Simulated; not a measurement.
A first try at energies of removing a hydrogen of CH8BNSi, SMILES BCN[SiH3], using the DFT code, driven from Python.

Script `ch8bnsi_bde.py`:
```python
'''Cost of removing each kind of hydrogen from CH8BNSi, fragments frozen.'''

import dft as az


def single_point(molecule, charge=0, unpaired=0):
    calc = (
        molecule
        .basis(gaussian='cc-pVTZ')  # atom-centred Gaussian functions
        .functional('R2SCAN0')
    )
    if charge:
        calc = calc.charge(charge)
    if unpaired:
        calc = calc.spin('collinear', total=unpaired)
    report = calc.run(threads=1).report
    if report['published_state_doubts']:
        print('  doubts:', report['published_state_doubts'])
    return report['free_energy_ev']

GEOMETRY = '''
B    -1.90820    0.76040    0.61690
C    -0.74730    0.22590   -0.25030
N     0.37730   -0.01570    0.60330
Si    1.88640   -0.52830   -0.38390
H    -2.97470    1.06320    0.05400
H    -1.84840    0.98910    1.76870
H    -0.46650    0.98840   -1.02030
H    -1.03480   -0.69540   -0.75000
H     0.18830   -0.80680    1.28690
H     2.95730   -0.82710    0.52200
H     1.44940   -1.75110   -1.11340
H     2.19810    0.54220   -1.29980
'''

def without(molecule, index):
    rest = az.Crystal.molecule()
    for i, site in enumerate(molecule.cartesian_sites):
        if i != index:
            rest = rest.atom(site.symbol, site.position_ang)
    return rest


def main() -> None:
    molecule = az.Crystal.molecule()
    for line in GEOMETRY.strip().splitlines():
        symbol, *xyz = line.split()
        molecule = molecule.atom(symbol, [float(v) for v in xyz])

    whole = single_point(molecule, 0)
    hydrogen = single_point(az.Crystal.molecule().atom('H', (0, 0, 0)), 0, 1)
    print(f'E(molecule) = {whole:.5f} eV, E(H) = {hydrogen:.5f} eV')
    for index in [5, 7, 8]:
        radical = single_point(without(molecule, index), 0, 1)
        print(f'H{index}: homolysis {96.485332 * (radical + hydrogen - whole):.1f} kJ/mol')
        anion = single_point(without(molecule, index), -1)
        print(f'H{index}: loss of a proton {96.485332 * (anion - whole):.1f} kJ/mol')


if __name__ == '__main__':
    main()
```

```console
$ python ch8bnsi_bde.py
Traceback (most recent call last):
  File "ch8bnsi_bde.py", line 61, in <module>
    main()
    ~~~~^^
  File "ch8bnsi_bde.py", line 50, in main
    whole = single_point(molecule, 0)
  File "ch8bnsi_bde.py", line 9, in single_point
    .basis(gaussian='cc-pVTZ')  # atom-centred Gaussian functions
     ^^^^^
AttributeError: 'Crystal' object has no attribute 'basis'
$ echo $?
1
```

Why does it end like this?

The fault: settings are called on the crystal, without .calculation(). The change:

```diff
--- before
+++ after
@@ -7,3 +7,3 @@
     calc = (
-        molecule
+        molecule.calculation()
         .basis(gaussian='cc-pVTZ')  # atom-centred Gaussian functions
```

With that change:

Output of `python ch8bnsi_bde.py`:
```text
E(molecule) = -11208.41477 eV, E(H) = -13.60218 eV
H5: homolysis 443.6 kJ/mol
H5: loss of a proton 1778.5 kJ/mol
H7: homolysis 371.8 kJ/mol
H7: loss of a proton 1626.1 kJ/mol
H8: homolysis 420.5 kJ/mol
H8: loss of a proton 1665.9 kJ/mol
```

Caveats:
- Total energies depend on the basis set; only differences at equal settings carry meaning.
- The geometry is a force-field or estimated start, not a minimum of this method, and the basis set is short of its limit. All parts are taken at fixed geometry, without zero-point energy.
- Anions want diffuse functions, which this basis lacks.
- Timing: 110 s on 1 thread of Arm Neoverse V2, on a shared host, peak memory 0.71 GiB.

(Lines on the test bed's own set-up are left out of the output.)
